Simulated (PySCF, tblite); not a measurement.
# C₆H₁₅N: protonation, part 2 of 2

tblite 0.8.0 and PySCF 2.14.0. Atoms count from 0. The steps go on from the part before.

## Step 8: Harmonic vibrations with GFN2-xTB

What the job is given:

```
{"job": {"kind": "ir", "xc": "GFN2-xTB", "basis": "xTB"}, "charge": 1, "multiplicity": 1}
C      1.438236    -1.291039     0.552411
N      0.909235    -0.201198    -0.290868
C      1.737906     1.003278    -0.087586
C     -0.603344     0.025517    -0.143406
C     -1.307656    -1.190216    -0.742344
C     -0.976773     0.201072     1.321637
C     -0.987814     1.267506    -0.944801
H      1.433956    -0.986655     1.596222
H      2.463635    -1.513088     0.262111
H      0.848621    -2.196164     0.439334
H      1.579827     1.399561     0.912524
H      1.502785     1.770228    -0.819638
H      2.789635     0.742547    -0.191604
H     -1.141458    -2.097657    -0.169340
H     -2.379563    -1.014710    -0.745772
H     -1.002537    -1.359990    -1.773309
H     -0.411008     0.998132     1.796039
H     -0.851036    -0.716395     1.888788
H     -2.026400     0.475213     1.379330
H     -2.070624     1.316147    -1.018409
H     -0.597944     1.230189    -1.959913
H     -0.661470     2.184534    -0.463402
H      1.027387    -0.488820    -1.268669
```

The log of the run:

```text
mode    cm-1     km/mol
  1      53.0      0.31
  2     172.5      0.04
  3     207.2      0.14
  4     213.9      0.14
  5     259.5      0.26
  6     270.0      0.23
  7     309.6      0.26
  8     316.1      0.22
  9     351.0      0.16
 10     382.5      0.70
 11     405.2      0.48
 12     453.8      0.73
 13     456.5      1.32
 14     521.3      0.32
 15     699.2     12.39
 16     862.3      6.01
 17     946.5     13.55
 18     951.9      6.23
 19     959.8     10.78
 20     970.0      1.11
 21     992.1     18.16
 22    1024.1      0.93
 23    1027.8      2.42
 24    1035.8      0.56
 25    1113.6     45.63
 26    1137.8      0.11
 27    1170.0     64.93
 28    1194.8      0.97
 29    1239.3     10.01
 30    1250.0      2.39
 31    1295.7     42.88
 32    1321.3     36.96
 33    1403.1      5.04
 34    1414.3     21.20
 35    1419.8     29.16
 36    1421.4     27.83
 37    1438.2     11.21
 38    1445.0      8.86
 39    1451.3     14.69
 40    1460.9     15.14
 41    1465.9     14.07
 42    1470.6     13.88
 43    1480.9     23.61
 44    1489.3      7.54
 45    1493.2     13.49
 46    1503.0     17.62
 47    1512.2      6.98
 48    3033.8      5.46
 49    3038.4     26.23
 50    3045.1      0.48
 51    3048.5      2.02
 52    3054.0      5.97
 53    3056.3      8.68
 54    3061.0      4.96
 55    3062.1      5.76
 56    3064.5      8.38
 57    3066.5      3.10
 58    3074.1      3.43
 59    3074.3      6.08
 60    3076.5      5.14
 61    3078.6      2.22
 62    3080.1      3.88
 63    3206.4     12.39
ZPE 565.553  H(298)-E 593.028  G(298)-E 480.066 kJ/mol  S 378.88 J/(mol K)
```

Which atoms move in the most intense modes:

```csv
cm⁻¹,km/mol,atoms
1114,45.6,H22 26 %
1170,64.9,C3 33 %
1296,42.9,"H22 53 %, N1 18 %"
1321,37.0,"H22 45 %, C3 29 %"
1420,29.2,"H21 12 %, H20 12 %, H15 11 %, H19 11 %"
1421,27.8,"H12 13 %, H11 12 %, H10 12 %"
1481,23.6,"H16 16 %, H17 14 %, H20 13 %, H8 10 %"
3038,26.2,"H20 76 %, H15 13 %"
```

## Step 9: Relaxing the molecule at PBE0-D3(BJ)/def2-SVP

This step treats C6H16N+, `C[NH+](C)C(C)(C)C`.

The job, as its differences from that of step 8:

```diff
@@ -1,2 +1,2 @@
-{"job": {"kind": "ir", "xc": "GFN2-xTB", "basis": "xTB"}, "charge": 1, "multiplicity": 1}
+{"job": {"xc": "PBE0", "basis": "def2-SVP", "d3": "d3bj", "grid": 1, "kind": "geom"}, "charge": 1, "multiplicity": 1}
 C      1.438236    -1.291039     0.552411
```

The log of the run:

```text
step   0  E = -292.24357215  max force = 0.013349
step   1  E = -292.24556709  max force = 0.002767
step   2  E = -292.24560900  max force = 0.000135
step   3  E = -292.24562223  max force = 0.000586
step   4  E = -292.24561894  max force = 0.000491
step   5  E = -292.24561285  max force = 0.000148
step   6  E = -292.24561698  max force = 0.000147
step   7  E = -292.24561579  max force = 0.000052
step   8  E = -292.24561490  max force = 0.000072
optimisation converged
```

It took 2 min on 1 thread of Arm Neoverse V2, shared host; peak memory 0.82 GiB.

The steps of the relaxation:

```csv
step,energy from step 0 (eV),largest force component (eV/Å)
0,0.0000,0.6864
1,-0.0543,0.1423
2,-0.0554,0.0069
3,-0.0558,0.0301
4,-0.0557,0.0252
5,-0.0555,0.0076
6,-0.0556,0.0076
7,-0.0556,0.0027
8,-0.0556,0.0037
```

Distances of close pairs at the start and the end, largest changes first:

```csv
bond,before (Å),after (Å),change (Å)
N1–C3,1.537,1.556,+0.019
C6–H20,1.088,1.102,+0.014
C4–H15,1.088,1.102,+0.014
C5–H16,1.086,1.100,+0.013
C5–H17,1.086,1.099,+0.013
C5–H18,1.086,1.099,+0.013
C4–H13,1.086,1.098,+0.012
C6–H21,1.086,1.098,+0.012
```

The end geometry stands in the next job.

```csv
at the end point,value
point group (found at 0.08 Å tolerance),C1
"rotational constants (GHz, main isotopes)","3.040, 2.227, 1.866"
```

## Step 10: Harmonic vibrations (C6H16N+): PBE0-D3(BJ)/def2-SVP

What the job is given:

```
{"job": {"xc": "PBE0", "basis": "def2-SVP", "d3": "d3bj", "grid": 2, "kind": "hessian"}, "charge": 1, "multiplicity": 1}
C      1.425079    -1.367851     0.473252
N      0.911224    -0.196142    -0.284725
C      1.765071     0.990135    -0.012079
C     -0.618272     0.048430    -0.136806
C     -1.324450    -1.161537    -0.740495
C     -0.972602     0.222419     1.331748
C     -0.967010     1.296774    -0.940227
H      1.418845    -1.134108     1.543732
H      2.454478    -1.568236     0.151811
H      0.804549    -2.247120     0.276783
H      1.601291     1.322856     1.019398
H      1.525553     1.797170    -0.710487
H      2.815296     0.699584    -0.136640
H     -1.181949    -2.083046    -0.160078
H     -2.404593    -0.963010    -0.756098
H     -1.016361    -1.341419    -1.783490
H     -0.449014     1.069225     1.798690
H     -0.792547    -0.685924     1.923313
H     -2.047767     0.439528     1.398694
H     -2.060889     1.387145    -0.980368
H     -0.612440     1.234594    -1.981876
H     -0.586826     2.220588    -0.484030
H      1.025881    -0.417523    -1.280732
```

The log of the run:

```text
coarse grid: 17504 points
cycle   1  E = -292.1467276071  dE =  6.322e-01  |g| = 4.811e-01  |ddm| = 4.386e+00
cycle   2  E = -292.1211722347  dE =  2.556e-02  |g| = 6.138e-01  |ddm| = 1.099e+00
cycle   3  E = -292.2038252040  dE = -8.265e-02  |g| = 6.501e-02  |ddm| = 5.276e-01
cycle   4  E = -292.2045364356  dE = -7.112e-04  |g| = 2.978e-02  |ddm| = 7.307e-02
cycle   5  E = -292.2047372794  dE = -2.008e-04  |g| = 3.359e-03  |ddm| = 2.701e-02
cycle   6  E = -292.2047400424  dE = -2.763e-06  |g| = 5.451e-04  |ddm| = 5.025e-03
final grid: 164192 points
cycle   7  E = -292.2455377001  dE = -7.271e-05  |g| = 9.402e-03  |ddm| = 4.801e-02
cycle   8  E = -292.2455343433  dE =  3.357e-06  |g| = 1.011e-02  |ddm| = 1.890e-02
cycle   9  E = -292.2455612599  dE = -2.692e-05  |g| = 6.836e-04  |ddm| = 1.021e-02
cycle  10  E = -292.2455613561  dE = -9.628e-08  |g| = 2.672e-04  |ddm| = 1.021e-03
cycle  11  E = -292.2455613725  dE = -1.635e-08  |g| = 4.022e-05  |ddm| = 2.609e-04
cycle  12  E = -292.2455613728  dE = -2.643e-10  |g| = 2.022e-05  |ddm| = 5.426e-05
cycle  13  E = -292.2455613728  dE = -8.720e-11  |g| = 2.649e-06  |ddm| = 1.968e-05
converged SCF energy = -292.2455613728

mode    cm-1
  1      50.0
  2     190.2
  3     224.3
  4     235.6
  5     274.0
  6     279.3
  7     316.9
  8     323.9
  9     361.5
 10     386.3
 11     413.2
 12     462.9
 13     467.8
 14     533.9
 15     680.0
 16     841.8
 17     928.8
 18     939.5
 19     946.3
 20     959.1
 21    1017.3
 22    1027.2
 23    1041.8
 24    1048.0
 25    1148.6
 26    1165.8
 27    1191.9
 28    1243.6
 29    1287.6
 30    1290.4
 31    1388.3
 32    1398.5
 33    1408.0
 34    1414.1
 35    1419.8
 36    1423.0
 37    1443.5
 38    1448.1
 39    1451.0
 40    1454.2
 41    1463.5
 42    1475.1
 43    1482.9
 44    1486.5
 45    1488.8
 46    1495.2
 47    1502.3
 48    3064.4
 49    3067.7
 50    3078.2
 51    3106.8
 52    3109.8
 53    3164.1
 54    3167.1
 55    3176.4
 56    3180.9
 57    3184.2
 58    3187.6
 59    3218.0
 60    3219.9
 61    3243.5
 62    3244.6
 63    3465.2
ZPE 578.985  H(298)-E 605.975  G(298)-E 494.052 kJ/mol  S 375.39 J/(mol K)
```

Run time: 24 min. Hardware: 1 thread of Arm Neoverse V2, shared host; peak memory 2.8 GiB.

Zero-point energy 578.99 kJ/mol (xTB gave 565.55).

## Step 11: Single point (C₆H₁₆N+): wB97X-D3(BJ)/def2-TZVP

Geometry: PBE0-D3(BJ)/def2-SVP.

The job, as its differences from that of step 10:

```diff
@@ -1,2 +1,2 @@
-{"job": {"xc": "PBE0", "basis": "def2-SVP", "d3": "d3bj", "grid": 2, "kind": "hessian"}, "charge": 1, "multiplicity": 1}
+{"job": {"kind": "sp", "xc": "wB97X", "basis": "def2-TZVP", "d3": "d3bj", "grid": 2}, "charge": 1, "multiplicity": 1}
 C      1.425079    -1.367851     0.473252
```

The log of the run:

```text
coarse grid: 17504 points
cycle   1  E = -293.0308429042  dE =  1.120e+00  |g| = 4.948e-01  |ddm| = 3.101e+00
cycle   2  E = -293.0553487715  dE = -2.451e-02  |g| = 4.568e-01  |ddm| = 7.826e-01
cycle   3  E = -293.0974515839  dE = -4.210e-02  |g| = 5.064e-02  |ddm| = 2.546e-01
cycle   4  E = -293.0979992334  dE = -5.476e-04  |g| = 2.220e-02  |ddm| = 8.734e-02
cycle   5  E = -293.0981044185  dE = -1.052e-04  |g| = 3.837e-03  |ddm| = 2.270e-02
cycle   6  E = -293.0981079330  dE = -3.515e-06  |g| = 1.158e-03  |ddm| = 7.149e-03
final grid: 164192 points
cycle   7  E = -293.0745278414  dE = -9.540e-05  |g| = 4.095e-03  |ddm| = 7.006e-02
cycle   8  E = -293.0745309010  dE = -3.060e-06  |g| = 2.377e-03  |ddm| = 1.005e-02
cycle   9  E = -293.0745320984  dE = -1.197e-06  |g| = 3.897e-04  |ddm| = 2.113e-03
cycle  10  E = -293.0745321392  dE = -4.077e-08  |g| = 1.817e-04  |ddm| = 1.126e-03
cycle  11  E = -293.0745321459  dE = -6.776e-09  |g| = 3.643e-05  |ddm| = 1.700e-04
converged SCF energy = -293.0745321459
```

It took 33 s on 1 thread of Arm Neoverse V2, shared host; peak memory 1.5 GiB.

## Step 12: Single point (C₆H₁₅N): wB97X-D3(BJ)/def2-TZVP in toluene

Geometry: PBE0-D3(BJ)/def2-SVP.

What the job is given:

```
{"job": {"kind": "sp", "xc": "wB97X", "basis": "def2-TZVP", "d3": "d3bj", "grid": 2, "solvent": "toluene"}, "charge": 0, "multiplicity": 1}
C      1.448012    -1.054573     0.862852
N      0.903734     0.149672     0.286008
C      1.715900     0.592177    -0.819880
C     -0.554262     0.150110     0.059631
C     -1.002037    -0.924197    -0.944179
C     -1.265262    -0.076430     1.398109
C     -0.981725     1.528156    -0.455347
H      0.902804    -1.345613     1.769827
H      2.493073    -0.873477     1.159977
H      1.454035    -1.929677     0.174873
H      1.428994     1.598026    -1.153123
H      1.691812    -0.081158    -1.706471
H      2.765515     0.650197    -0.492276
H     -0.768665    -1.937222    -0.582455
H     -2.089199    -0.874369    -1.108506
H     -0.512593    -0.790370    -1.921310
H     -0.897236     0.641467     2.146420
H     -1.114257    -1.092771     1.788892
H     -2.349375     0.064971     1.278672
H     -2.078560     1.605229    -0.449630
H     -0.649307     1.713585    -1.486737
H     -0.573545     2.319770     0.191325
```

The log of the run:

```text
final grid: 158824 points
cycle   1  E = -292.6858099051  dE = -5.404e-05  |g| = 5.106e-03  |ddm| = 4.673e-02
cycle   2  E = -292.6858144557  dE = -4.551e-06  |g| = 4.013e-03  |ddm| = 1.416e-02
cycle   3  E = -292.6858178597  dE = -3.404e-06  |g| = 7.441e-04  |ddm| = 3.413e-03
cycle   4  E = -292.6858180634  dE = -2.037e-07  |g| = 2.851e-04  |ddm| = 2.961e-03
cycle   5  E = -292.6858181022  dE = -3.884e-08  |g| = 7.233e-05  |ddm| = 1.727e-03
cycle   6  E = -292.6858181045  dE = -2.223e-09  |g| = 1.730e-05  |ddm| = 3.322e-04
converged SCF energy = -292.6858181045
```

Wall time 27 s (1 thread of Arm Neoverse V2, shared host); peak memory 1.7 GiB.

## Step 13: Single point (C6H16N+): wB97X-D3(BJ)/def2-TZVP in toluene

Geometry: PBE0-D3(BJ)/def2-SVP.

What the job is given:

```
{"job": {"kind": "sp", "xc": "wB97X", "basis": "def2-TZVP", "d3": "d3bj", "grid": 2, "solvent": "toluene"}, "charge": 1, "multiplicity": 1}
C      1.425079    -1.367851     0.473252
N      0.911224    -0.196142    -0.284725
C      1.765071     0.990135    -0.012079
C     -0.618272     0.048430    -0.136806
C     -1.324450    -1.161537    -0.740495
C     -0.972602     0.222419     1.331748
C     -0.967010     1.296774    -0.940227
H      1.418845    -1.134108     1.543732
H      2.454478    -1.568236     0.151811
H      0.804549    -2.247120     0.276783
H      1.601291     1.322856     1.019398
H      1.525553     1.797170    -0.710487
H      2.815296     0.699584    -0.136640
H     -1.181949    -2.083046    -0.160078
H     -2.404593    -0.963010    -0.756098
H     -1.016361    -1.341419    -1.783490
H     -0.449014     1.069225     1.798690
H     -0.792547    -0.685924     1.923313
H     -2.047767     0.439528     1.398694
H     -2.060889     1.387145    -0.980368
H     -0.612440     1.234594    -1.981876
H     -0.586826     2.220588    -0.484030
H      1.025881    -0.417523    -1.280732
```

The log of the run:

```text
final grid: 164192 points
cycle   1  E = -293.1258417728  dE = -3.153e-04  |g| = 1.146e-02  |ddm| = 1.477e-01
cycle   2  E = -293.1258611714  dE = -1.940e-05  |g| = 9.142e-03  |ddm| = 3.011e-02
cycle   3  E = -293.1258795508  dE = -1.838e-05  |g| = 1.490e-03  |ddm| = 7.090e-03
cycle   4  E = -293.1258801514  dE = -6.006e-07  |g| = 5.022e-04  |ddm| = 3.698e-03
cycle   5  E = -293.1258802315  dE = -8.013e-08  |g| = 1.737e-04  |ddm| = 1.586e-03
cycle   6  E = -293.1258802394  dE = -7.851e-09  |g| = 2.858e-05  |ddm| = 2.600e-04
converged SCF energy = -293.1258802394
```

Wall time 28 s (1 thread of Arm Neoverse V2, shared host); peak memory 1.7 GiB.

## Step 14: Protonation: wB97X-D3(BJ)/def2-TZVP

This step combines the energies above: geometries from PBE0-D3(BJ)/def2-SVP, zero-point and thermal terms from PBE0-D3(BJ)/def2-SVP.

What the job is given:

```
{"job": {"kind": "pa", "geom": {"xc": "PBE0", "basis": "def2-SVP", "d3": "d3bj", "grid": 1}, "hess": 1, "level": {"xc": "wB97X", "basis": "def2-TZVP", "d3": "d3bj", "solvents": ["toluene"]}}, "charge": 0, "multiplicity": 1}
C      1.448012    -1.054573     0.862852
N      0.903734     0.149672     0.286008
C      1.715900     0.592177    -0.819880
C     -0.554262     0.150110     0.059631
C     -1.002037    -0.924197    -0.944179
C     -1.265262    -0.076430     1.398109
C     -0.981725     1.528156    -0.455347
H      0.902804    -1.345613     1.769827
H      2.493073    -0.873477     1.159977
H      1.454035    -1.929677     0.174873
H      1.428994     1.598026    -1.153123
H      1.691812    -0.081158    -1.706471
H      2.765515     0.650197    -0.492276
H     -0.768665    -1.937222    -0.582455
H     -2.089199    -0.874369    -1.108506
H     -0.512593    -0.790370    -1.921310
H     -0.897236     0.641467     2.146420
H     -1.114257    -1.092771     1.788892
H     -2.349375     0.064971     1.278672
H     -2.078560     1.605229    -0.449630
H     -0.649307     1.713585    -1.486737
H     -0.573545     2.319770     0.191325
```

Output (the driver's rows laid out field by field):

```text
protonation site by site, wB97X-D3(BJ)/def2-TZVP // PBE0-D3(BJ)/def2-SVP

row 1
  formula                 C6H16N
  charge                  1
  multiplicity            1
  smiles                  C[NH+](C)C(C)(C)C
  kept                    yes
  pieces                  1
  point_group             C1
  atom                    1
  element                 N
  electronic              1024.8
  enthalpy                989.69
  free_energy             956.85
  solution                toluene 1087.44
  share_gas               1.0
  share_solution          toluene 1.0
```

Run time: 50 min. Hardware: 1 thread of Arm Neoverse V2, shared host; peak memory 1.7 GiB.

Energy given off on adding a proton (kJ/mol, gas phase, 298 K for the thermal columns):

```csv
site,product,electronic,enthalpy,free energy
N1,C[NH+](C)C(C)(C)C,1024.8,989.7,956.9
```

Free energies in a continuum (kJ/mol, same sign; the bare proton is left unsolvated, so these are no solution acidities or basicities): toluene: N1 1087.4.

## Step 15: What came out

This closing draws on all 2 parts.

| quantity | value |
| --- | --- |
| strongest single infrared mode (GFN2-xTB) | 2852 cm⁻¹, 147 km/mol |
| zero-point energy (GFN2-xTB) | 126.5 kcal/mol |
| point group | C1 |
| rotational constants (main isotopes) | 3.13, 2.30, 1.92 GHz |
| proton affinity (−ΔH), N1 (wB97X-D3(BJ)/def2-TZVP) | 989.7 kJ/mol |

In words: No mode is imaginary among the 60: a minimum at this level. The strongest single mode, at 2852 cm⁻¹, moves mainly H9. GFN2-xTB is a fitted tight-binding method: band positions and strengths are rough. Its intensities can rank the bands wrongly. Relaxing lowered the energy by 0.059 eV in 3 steps; the close pair that moved most is C5–H16, from 1.087 to 1.100 Å (PBE0/def2-SVP). The proton affinity (−ΔH) at N1 is 989.7 kJ/mol at wB97X-D3(BJ)/def2-TZVP; zero-point and thermal terms move it by -35.1 kJ/mol from the electronic value.
